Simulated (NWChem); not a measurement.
System: C3H4F2; SMILES CC=C(F)F

Computed with NWChem. The geometry was optimised at B3LYP/6-31G* (spherical d).

For level B3LYP/def2-SVP:

```yaml
highest occupied level (eV): -6.93
orbital gap (eV): 7.62
```

Question: How do the values read with level CAM-B3LYP/def2-SVP instead?

Answer: 
| Quantity | Value |
|---|---|
| highest occupied level (eV) | -8.53 |
| orbital gap (eV) | 10.68 |
